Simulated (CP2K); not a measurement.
# GFN1-xTB run of CH3InO (SMILES [H][In]([H])([H])<-[C-]#[O+])

What is the energy difference between two shapes of CH3InO at GFN1-xTB? 

The calculation is run with CP2K 2026.2.

## Step 1: Starting point

CH3InO: 6 atoms, total charge 0, spin state singlet. As SMILES, `[H][In]([H])([H])<-[C-]#[O+]`. Geometry: a GFN1-xTB relaxation, a rough one for these elements and not checked as a minimum.

Bond lengths: In1–C2 2.441 Å, C2–O3 1.120 Å, In1–H4 1.701 Å, In1–H5 1.700 Å, In1–H6 1.701 Å. Angles: In1–C2–O3 178.1°, C2–In1–H4 93.1°, C2–In1–H5 94.1°, C2–In1–H6 93.2°, H4–In1–H5 119.8°, H4–In1–H6 119.5°, H5–In1–H6 119.7°.

## Step 2: Energy and forces at GFN1-xTB

The input, job.inp:

```
&FORCE_EVAL
    METHOD Quickstep
    &DFT
        CHARGE 0
        MULTIPLICITY 1
        ! Quickstep
        &QS
            METHOD XTB
            EPS_DEFAULT 1.0E-10
            &XTB
                GFN_TYPE TBLITE
                &TBLITE
                    METHOD GFN1
                &END
                CHECK_ATOMIC_CHARGES F
            &END
        &END
        ! no periodic images
        &POISSON
            PERIODIC NONE
            POISSON_SOLVER ANALYTIC
        &END
        ! SCF settings
        &SCF
            SCF_GUESS ATOMIC
            EPS_SCF 1.0E-07
            MAX_SCF 150
            ADDED_MOS 4
            &DIAGONALIZATION
                ALGORITHM STANDARD
            &END
            &MIXING
                METHOD DIRECT_P_MIXING
                ALPHA 0.4
            &END
            &SMEAR ON
                METHOD FERMI_DIRAC
                ELECTRONIC_TEMPERATURE [K] 300
            &END
        &END
        &PRINT
            &MOMENTS
                PERIODIC F
                REFERENCE COM
                MAX_MOMENT 1
            &END
            &MO ON
                ENERGIES T
                OCCUPATION_NUMBERS T
                NDIGITS 6
                &EACH
                    QS_SCF 0
                &END
                ADD_LAST NUMERIC
            &END
            &HIRSHFELD OFF
            &END
        &END
    &END
    ! structure
    &SUBSYS
        ! vacuum box
        &CELL
            ABC [angstrom] 12.6 12.9 13.7
            PERIODIC NONE
        &END
        &COORD
            UNIT bohr
            In    -0.0268719    -0.0016252    -1.7937091
            C      0.0216185     0.0329757     2.8193202
            O      0.0851889    -0.0088817     4.9344529
            H      3.1817697     0.0012850    -2.0006719
            H     -1.6422854     2.7661811    -2.0265045
            H     -1.6194197    -2.7899539    -1.9328875
        &END
        &TOPOLOGY
            &CENTER_COORDINATES
            &END
        &END
    &END
    ! extra output
    &PRINT
        &FORCES ON
        &END
    &END
&END

&GLOBAL
    PROJECT_NAME job
    RUN_TYPE ENERGY_FORCE
    PRINT_LEVEL MEDIUM
&END
```

Command:

```bash
$ OMP_NUM_THREADS=1 cp2k.psmp job.inp > job.out
```

The program printed:

```text
CP2K| version string:                                       CP2K version 2026.2
[...]
 GLOBAL| Method name                                                        CP2K
[...]
 GLOBAL| Run type                                                   ENERGY_FORCE
[...]
                             - Atoms:                                          6
[...]
                             - Spherical basis functions:                     23
[...]
 Number of electrons:                                                         16
[...]
  *** SCF run converged in    13 steps ***
[...]
  Fermi energy:                                                -0.35586012725183
[...]
 TB_DIPOLE| Moment [Debye]         -0.01967303       0.04699263       0.79897662
 TB_DIPOLE| Derivative [a.u.]       0.00000000       0.00000000       0.00000000
[...]
 ENERGY| Total FORCE_EVAL ( QS ) energy [hartree]             -9.892069539911441
 FORCES| Atomic forces [hartree/bohr]
 FORCES|   Atom     x               y               z               |f|
 FORCES|      1  1.22661789E-04 -5.02324718E-05  1.51069944E-05   1.33407035E-04
 FORCES|      2  4.21467732E-05 -3.65505704E-05  7.68852863E-05   9.49928520E-05
 FORCES|      3 -3.72648851E-05  4.38514037E-05 -9.84646377E-05   1.14047806E-04
 FORCES|      4 -8.92423540E-05  7.28226030E-05 -3.59842743E-06   1.15240088E-04
 FORCES|      5  3.16610236E-05  9.94854430E-06  2.50721360E-05   4.15933402E-05
 FORCES|      6 -6.99623468E-05 -3.98395088E-05 -1.50013515E-05   8.18960132E-05
 FORCES| Sum     7.08797170E-18  2.73896574E-17 -8.13049985E-17
 FORCES| Total atomic force                                       8.60867903E-17
[...]
```

It took 0.84 s on 1 thread of Intel Xeon 6975P-C (Granite Rapids), shared host; peak memory 0.19 GiB.

## Step 3: The distorted shape at the same level

The input, job.inp:

```
&GLOBAL
    PROJECT_NAME job
    RUN_TYPE ENERGY_FORCE
    PRINT_LEVEL MEDIUM
&END GLOBAL

&FORCE_EVAL
    METHOD QUICKSTEP
    &DFT
        CHARGE 0
        MULTIPLICITY 1
        # Quickstep
        &QS
            METHOD XTB
            EPS_DEFAULT 1.0E-10
            &XTB
                GFN_TYPE TBLITE
                &TBLITE
                    METHOD GFN1
                &END TBLITE
                CHECK_ATOMIC_CHARGES F
            &END XTB
        &END QS
        &POISSON
            PERIODIC NONE
            POISSON_SOLVER ANALYTIC
        &END POISSON
        &SCF
            SCF_GUESS ATOMIC
            EPS_SCF 1.0E-07
            MAX_SCF 150
            ADDED_MOS 4
            &DIAGONALIZATION
                ALGORITHM STANDARD
            &END DIAGONALIZATION
            &MIXING
                METHOD DIRECT_P_MIXING
                ALPHA 0.4
            &END MIXING
            &SMEAR ON
                METHOD FERMI_DIRAC
                ELECTRONIC_TEMPERATURE [K] 300
            &END SMEAR
        &END SCF
        &PRINT
            &MOMENTS
                PERIODIC F
                REFERENCE COM
                MAX_MOMENT 1
            &END MOMENTS
            &MO ON
                ENERGIES T
                OCCUPATION_NUMBERS T
                NDIGITS 6
                &EACH
                    QS_SCF 0
                &END EACH
                ADD_LAST NUMERIC
            &END MO
            &HIRSHFELD OFF
            &END HIRSHFELD
        &END PRINT
    &END DFT
    &SUBSYS
        &CELL
            ABC [angstrom] 12.6 12.9 13.7
            PERIODIC NONE
        &END CELL
        &COORD
            UNIT bohr
            In    -0.0061152     0.0077252    -1.8537250
            C     -0.0414511    -0.0149761     2.8038622
            O      0.1584630     0.0538855     4.9423066
            H      3.2813658     0.0160098    -1.9977561
            H     -1.6830317     2.7840976    -2.0761098
            H     -1.5761299    -2.7346189    -1.9035457
        &END COORD
        &TOPOLOGY
            &CENTER_COORDINATES
            &END CENTER_COORDINATES
        &END TOPOLOGY
    &END SUBSYS
    # extra output
    &PRINT
        &FORCES ON
        &END FORCES
    &END PRINT
&END FORCE_EVAL
```

Command:

```bash
$ OMP_NUM_THREADS=1 cp2k.psmp -i job.inp -o job.out
```

The program printed:

```text
CP2K| version string:                                       CP2K version 2026.2
[...]
 GLOBAL| Method name                                                        CP2K
[...]
 GLOBAL| Run type                                                   ENERGY_FORCE
[...]
                             - Atoms:                                          6
[...]
                             - Spherical basis functions:                     23
[...]
 Number of electrons:                                                         16
[...]
  *** SCF run converged in    14 steps ***
[...]
  Fermi energy:                                                -0.36152653893891
[...]
 TB_DIPOLE| Moment [Debye]         -0.18588616      -0.09963094       0.58662176
 TB_DIPOLE| Derivative [a.u.]       0.00000000       0.00000000       0.00000000
[...]
 ENERGY| Total FORCE_EVAL ( QS ) energy [hartree]             -9.890527389230465
 FORCES| Atomic forces [hartree/bohr]
 FORCES|   Atom     x               y               z               |f|
 FORCES|      1  7.87772388E-03  8.40497825E-03  2.39715047E-03   1.17664151E-02
 FORCES|      2  5.16206771E-03  2.92157312E-03  3.78544854E-02   3.83163751E-02
 FORCES|      3 -4.20678330E-03 -1.78585062E-03 -3.92352848E-02   3.95005553E-02
 FORCES|      4 -8.66274502E-03  5.17273833E-04  4.91027996E-04   8.69205568E-03
 FORCES|      5  3.14590749E-03 -3.27969480E-03  1.80471732E-04   4.54815369E-03
 FORCES|      6 -3.31617076E-03 -6.77827978E-03 -1.68785076E-03   7.73245792E-03
 FORCES| Sum     5.07406617E-17  1.04083409E-17  1.38777878E-17
 FORCES| Total atomic force                                       5.36240739E-17
[...]
```

Wall time 0.82 s (1 thread of Intel Xeon 6975P-C (Granite Rapids), shared host); peak memory 0.19 GiB.

## Step 4: Summary of results

Level: GFN1-xTB.

| quantity | value |
| --- | --- |
| first shape: total energy | -9.89207 Eh |
| first shape: dipole moment (from atomic charges alone) | 0.80 D |
| first shape: HOMO energy | -11.78 eV |
| first shape: LUMO energy | -8.77 eV |
| first shape: HOMO–LUMO gap | 3.01 eV |
| first shape: largest force on an atom | 0.007 eV/Å |
| distorted shape: total energy | -9.89053 Eh |
| distorted shape: dipole moment (from atomic charges alone) | 0.62 D |
| distorted shape: HOMO energy | -11.80 eV |
| distorted shape: LUMO energy | -8.93 eV |
| distorted shape: HOMO–LUMO gap | 2.87 eV |
| distorted shape: largest force on an atom | 2.031 eV/Å |
| energy change with the atoms displaced | 0.042 eV |

**Reading.** With the atoms displaced the energy rises by 0.04 eV (4.0 kJ/mol). The dipole (first shape) comes from point charges on the atoms alone, without atomic dipoles, so it is partial. The dipole (distorted shape) comes from point charges on the atoms alone, without atomic dipoles, so it is partial.
